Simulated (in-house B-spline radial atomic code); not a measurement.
# Lv³⁶⁺: ionisation energy by several methods

How far do functionals differ on the ionisation energy of Lv³⁶⁺? Each run solves Lv³⁶⁺ and then the next ion ([Xe] 4f14 5d10 5f1).

The numbers are computed with in-house B-spline radial atomic code version 1 (scalar-relativistic (X2C), several functionals, spin-polarised, exact exchange averaged over the configuration; spherical all-electron atom at the radial basis limit), except any that are marked as measured or tabulated.

### Step 1. The system

```
element       : livermorium (Z = 116)
charge        : +36
electrons     : 80
configuration : [Xe] 4f14 5d10 5f1 6s1
nucleus       : Fermi, rms radius 6.123 fm
```

The outer shells:

[Xe] 4f14 5d10 5f1 6s1
```
[Xe] core
4f [↑↓][↑↓][↑↓][↑↓][↑↓][↑↓][↑↓]
5d [↑↓][↑↓][↑↓][↑↓][↑↓]
5f [↑ ][  ][  ][  ][  ][  ][  ]
6s [↑ ]
```

Where spins are not typed, each open shell is filled with up spins first.

The configuration is taken from the isoelectronic series, and need not be the lowest at this charge.

### Step 2. PBE0

Settings, as recorded:

```ini
Z = 116
electrons = 80.0
configuration = [Xe] 4f14 5d10 5f1 6s1
hamiltonian = x2c
method = pbe0
spin_polarised = True
nucleus = fermi
rms_radius = 6.122588435307758
mass_number = 293
atomic_mass = 293.204583
speed_of_light = 137.035999084
exact_exchange = averaged over the configuration
```

The run is started by

```sh
> python run_scf.py task.json out
```

task.json lists these runs, among others, and the program works through them in turn.

The program writes no log. Results of the run, from its result record (rounded, main fields):

```text
{
  "status": "converged",
  "scf [iteration, energy, orbital gradient]": [
    [1, -51027.5628145, 6.48],
    [2, -51180.9496867, 2.32],
    [3, -51203.3727896, 0.738],
    [4, -51205.589498, 0.231],
    [5, -51205.7841963, 0.0868],
    [6, -51205.8205231, 0.00426],
    [7, -51205.8205536, 6.36e-05],
    [8, -51205.8205536, 3.18e-06],
    [9, -51205.8205536, 1.05e-07]
  ],
  "energy [hartree]": {"total": -51205.8205536, "kinetic": 76556.4176846, "nuclear": -141683.509107, "coulomb": 14645.7644975, "exact_exchange": -177.213274786, "xc": -547.28035417},
  "orbitals [hartree, bohr; first row names the columns]": [
    ["name", "occ", "eps", "<r>", "<r^2>", "<1/r>", "r_max"],
    ["1s up", 1.0, -7790.53, 0.0080593, 0.00010074, 262.81, 0.0035933],
    ["1s down", 1.0, -7790.4952, 0.0080594, 0.00010074, 262.81, 0.0035934],
    ["2s up", 1.0, -1648.6273, 0.037094, 0.0017111, 66.699, 0.031567],
    ["2s down", 1.0, -1648.6083, 0.037094, 0.0017112, 66.698, 0.031567],
    ["2p up", 3.0, -1239.8684, 0.038315, 0.0018314, 34.776, 0.028953],
    ["2p down", 3.0, -1239.8593, 0.038315, 0.0018314, 34.776, 0.028953],
    ["3s up", 1.0, -477.38333, 0.099838, 0.011601, 21.899, 0.093187],
    ["3s down", 1.0, -477.34682, 0.099838, 0.011601, 21.898, 0.093188],
    ["3p up", 3.0, -368.44, 0.10961, 0.014095, 13.685, 0.10166],
    ["3p down", 3.0, -368.40706, 0.1096, 0.014095, 13.686, 0.10165],
    ["3d up", 5.0, -298.09563, 0.1034, 0.012492, 11.588, 0.08545],
    ["3d down", 5.0, -298.06524, 0.10339, 0.012491, 11.588, 0.085447],
    ["4s up", 1.0, -167.9479, 0.21387, 0.051906, 8.939, 0.20688],
    ["4s down", 1.0, -167.9145, 0.21389, 0.051913, 8.9367, 0.2069],
    ["4p up", 3.0, -132.26162, 0.24027, 0.065783, 6.2186, 0.23194],
    ["4p down", 3.0, -132.23764, 0.24024, 0.065768, 6.219, 0.23193],
    ["4d up", 5.0, -105.79305, 0.25042, 0.072106, 5.3454, 0.237],
    ["4d down", 5.0, -105.76797, 0.25038, 0.072076, 5.3461, 0.23699],
    ["5s up", 1.0, -72.885284, 0.41162, 0.18948, 4.1272, 0.40604],
    ["5s down", 1.0, -72.788458, 0.41158, 0.18943, 4.127, 0.40608],
    ["5p up", 3.0, -60.077147, 0.46596, 0.2432, 3.1021, 0.46027],
    ["5p down", 3.0, -59.974727, 0.46543, 0.24264, 3.1063, 0.46],
    ["4f up", 7.0, -83.695292, 0.23601, 0.063888, 4.9366, 0.19813],
    ["4f down", 7.0, -83.661263, 0.23599, 0.06387, 4.9367, 0.19817],
    ["5d up", 5.0, -49.578194, 0.50826, 0.2909, 2.6828, 0.49961],
    ["5d down", 5.0, -49.458243, 0.50765, 0.29023, 2.6865, 0.49913],
    ["5f up", 1.0, -40.541201, 0.53606, 0.32612, 2.4, 0.51713],
    ["6s up", 1.0, -39.630697, 0.70956, 0.55941, 2.2418, 0.72294]
  ],
  "sum_r [bohr^k]": {"-1": 1345.59, "1": 19.83134, "2": 7.988591},
  "radius_at_0.001 [bohr]": 1.386,
  "radius_enclosing_fraction [bohr]": {"0.5": 0.2019, "0.9": 0.5385, "0.99": 0.8227},
  "slater [hartree]": {"F0(5f up,5f up)": 1.6718, "F2(5f up,5f up)": 0.8672, "F4(5f up,5f up)": 0.5932, "F6(5f up,5f up)": 0.44873, "F0(5f up,6s up)": 1.4016, "G3(5f up,6s up)": 0.29644, "F0(6s up,6s up)": 1.2608},
  "ionisation_energy [hartree]": 40.0549124
}
```

Wall time 0.66 s (1 thread, shared host).

The run also solves the next ion with the same method; the record keeps the difference, ionisation_energy. radius_at_0.001 is where the density falls to 0.001 electrons per bohr³.

Radial density 4πr²n(r) and radial functions P(r) = rR(r):

| r (bohr) | 4πr²n | 5f up | 6s up |
| --- | --- | --- | --- |
| 0.00108 | 153.4 | 0.0000 | 0.3412 |
| 0.00162 | 188.4 | 0.0000 | 0.3673 |
| 0.00244 | 215.8 | 0.0000 | 0.3719 |
| 0.00366 | 223.7 | 0.0000 | 0.3375 |
| 0.00550 | 204.0 | 0.0001 | 0.2425 |
| 0.00827 | 167.8 | 0.0005 | 0.0706 |
| 0.0124 | 156.8 | 0.0022 | -0.1616 |
| 0.0187 | 205.2 | 0.0086 | -0.3686 |
| 0.0281 | 249.0 | 0.0314 | -0.3580 |
| 0.0422 | 206.1 | 0.1037 | 0.0189 |
| 0.0635 | 209.8 | 0.2929 | 0.4971 |
| 0.0954 | 236.7 | 0.6478 | 0.2802 |
| 0.143 | 162.2 | 0.9803 | -0.5961 |
| 0.215 | 187.9 | 0.6871 | -0.2946 |
| 0.324 | 88.49 | -0.5667 | 0.9568 |
| 0.487 | 61.85 | -1.5681 | -0.1766 |
| 0.731 | 15.65 | -1.0616 | -1.5224 |
| 1.10 | 0.5362 | -0.2093 | -0.5636 |
| 1.65 | 0.001020 | -0.0077 | -0.0300 |
| 2.48 | 1.524e-08 | 0.0000 | -0.0001 |

On the record's full grid the radial density has clear maxima near r = 0.0037, 0.028, 0.078, 0.21 bohr.

### Step 3. TPSSh

Settings: those of step 2 with these lines changed.

```diff
@@ -4,3 +4,3 @@
 hamiltonian = x2c
-method = pbe0
+method = tpssh
 spin_polarised = True
```

Result record:

```text
{
  "status": "converged",
  "scf [iteration, energy, orbital gradient]": [
    [1, -51203.9692507, 0.186],
    [2, -51203.980214, 0.00229],
    [3, -51203.9802261, 0.000913],
    [4, -51203.9802271, 0.000389],
    [5, -51203.9802273, 5.11e-05],
    [6, -51203.9802273, 2.32e-05],
    [7, -51203.9802273, 1.49e-05],
    [8, -51203.9802273, 2.34e-06],
    [9, -51203.9802273, 1.07e-06]
  ],
  "energy [hartree]": {"total": -51203.9802273, "kinetic": 76550.4596389, "nuclear": -141676.590217, "coulomb": 14644.8982442, "exact_exchange": -70.8823331666, "xc": -651.86556012},
  "orbitals [hartree, bohr; first row names the columns]": [
    ["name", "occ", "eps", "<r>"],
    ["1s up", 1.0, -7785.0148, 0.00806],
    ["1s down", 1.0, -7784.9848, 0.00806],
    ["2s up", 1.0, -1646.1339, 0.037092],
    ["2s down", 1.0, -1646.12, 0.037092],
    ["2p up", 3.0, -1237.8647, 0.03831],
    ["2p down", 3.0, -1237.8571, 0.03831],
    ["3s up", 1.0, -476.11181, 0.099835],
    ["3s down", 1.0, -476.08513, 0.099834],
    ["3p up", 3.0, -367.38845, 0.1096],
    ["3p down", 3.0, -367.36129, 0.1096],
    ["3d up", 5.0, -297.17628, 0.1034],
    ["3d down", 5.0, -297.15122, 0.10339],
    ["4s up", 1.0, -167.28339, 0.21389],
    ["4s down", 1.0, -167.26077, 0.2139],
    ["4p up", 3.0, -131.71685, 0.24029],
    ["4p down", 3.0, -131.69976, 0.24027],
    ["4d up", 5.0, -105.33676, 0.25053],
    ["4d down", 5.0, -105.31579, 0.25049],
    ["5s up", 1.0, -72.573658, 0.41179],
    ["5s down", 1.0, -72.499214, 0.41165],
    ["5p up", 3.0, -59.854054, 0.46604],
    ["5p down", 3.0, -59.76544, 0.46552],
    ["4f up", 7.0, -83.360944, 0.23606],
    ["4f down", 7.0, -83.330262, 0.23603],
    ["5d up", 5.0, -49.440306, 0.50823],
    ["5d down", 5.0, -49.330809, 0.50755],
    ["5f up", 1.0, -40.415783, 0.53586],
    ["6s up", 1.0, -39.531084, 0.70917]
  ],
  "sum_r [bohr^k]": {"-1": 1345.505, "1": 19.83258, "2": 7.989134},
  "ionisation_energy [hartree]": 40.033218
}
```

It took 0.85 s on 1 thread, shared host.

Meta-GGA runs start from a PBE run whose iterations are not counted.

### Step 4. CAM-B3LYP

Settings: those of step 3 with these lines changed.

```diff
@@ -4,3 +4,3 @@
 hamiltonian = x2c
-method = tpssh
+method = camb3lyp
 spin_polarised = True
```

Result record:

```text
{
  "status": "converged",
  "scf [iteration, energy, orbital gradient]": [
    [1, -51030.7446458, 6.49],
    [2, -51183.7462894, 2.33],
    [3, -51206.4533093, 0.742],
    [4, -51208.6723136, 0.23],
    [5, -51208.8641746, 0.0879],
    [6, -51208.9006875, 0.00437],
    [7, -51208.9007204, 6.04e-05],
    [8, -51208.9007204, 3.07e-06],
    [9, -51208.9007204, 1.02e-07]
  ],
  "energy [hartree]": {"total": -51208.9007204, "kinetic": 76567.9630362, "nuclear": -141695.161625, "coulomb": 14645.8587769, "exact_exchange": -141.430661524, "xc": -586.130246568},
  "orbitals [hartree, bohr; first row names the columns]": [
    ["name", "occ", "eps", "<r>"],
    ["1s up", 1.0, -7788.0282, 0.0080595],
    ["1s down", 1.0, -7787.9959, 0.0080595],
    ["2s up", 1.0, -1647.6833, 0.037094],
    ["2s down", 1.0, -1647.6664, 0.037094],
    ["2p up", 3.0, -1239.1704, 0.038313],
    ["2p down", 3.0, -1239.1617, 0.038313],
    ["3s up", 1.0, -476.91711, 0.099841],
    ["3s down", 1.0, -476.88358, 0.09984],
    ["3p up", 3.0, -368.08619, 0.10961],
    ["3p down", 3.0, -368.05501, 0.10961],
    ["3d up", 5.0, -297.83224, 0.10339],
    ["3d down", 5.0, -297.80374, 0.10338],
    ["4s up", 1.0, -167.71766, 0.21387],
    ["4s down", 1.0, -167.68739, 0.21389],
    ["4p up", 3.0, -132.08425, 0.24032],
    ["4p down", 3.0, -132.06138, 0.2403],
    ["4d up", 5.0, -105.67836, 0.25048],
    ["4d down", 5.0, -105.65411, 0.25044],
    ["5s up", 1.0, -72.836691, 0.41141],
    ["5s down", 1.0, -72.747991, 0.41133],
    ["5p up", 3.0, -60.042324, 0.46588],
    ["5p down", 3.0, -59.945784, 0.46539],
    ["4f up", 7.0, -83.641019, 0.23602],
    ["4f down", 7.0, -83.608737, 0.236],
    ["5d up", 5.0, -49.584811, 0.50832],
    ["5d down", 5.0, -49.471914, 0.50772],
    ["5f up", 1.0, -40.569026, 0.53621],
    ["6s up", 1.0, -39.703985, 0.70987]
  ],
  "sum_r [bohr^k]": {"-1": 1345.723, "1": 19.83263, "2": 7.990683},
  "ionisation_energy [hartree]": 40.0853898
}
```

It took 2 s on 1 thread, shared host.

### Step 5. The ladder

| method | rung | total energy (hartree) | ΔSCF (eV) | −ε highest (eV) |
| --- | --- | --- | --- | --- |
| PBE0 | global hybrid | -51205.8206 | 1089.95 | 1078.41 (6s up) |
| TPSSh | global hybrid | -51203.9802 | 1089.36 | 1075.70 (6s up) |
| CAM-B3LYP | range-separated hybrid | -51208.9007 | 1090.78 | 1080.40 (6s up) |

What this shows: For the ionisation energy the methods span 1.42 eV, from TPSSh (1089.36 eV) to CAM-B3LYP (1090.78 eV), which is 0.13 % of the mean. No tabulated value is at hand. Relativistic terms that a run leaves out are large in so heavy an atom.

What each method cost (CPU seconds, one thread, shared host; runs marked * also made radial tables):

| method | CPU time |
| --- | --- |
| PBE0* | 0.66 s |
| TPSSh | 0.85 s |
| CAM-B3LYP | 2 s |
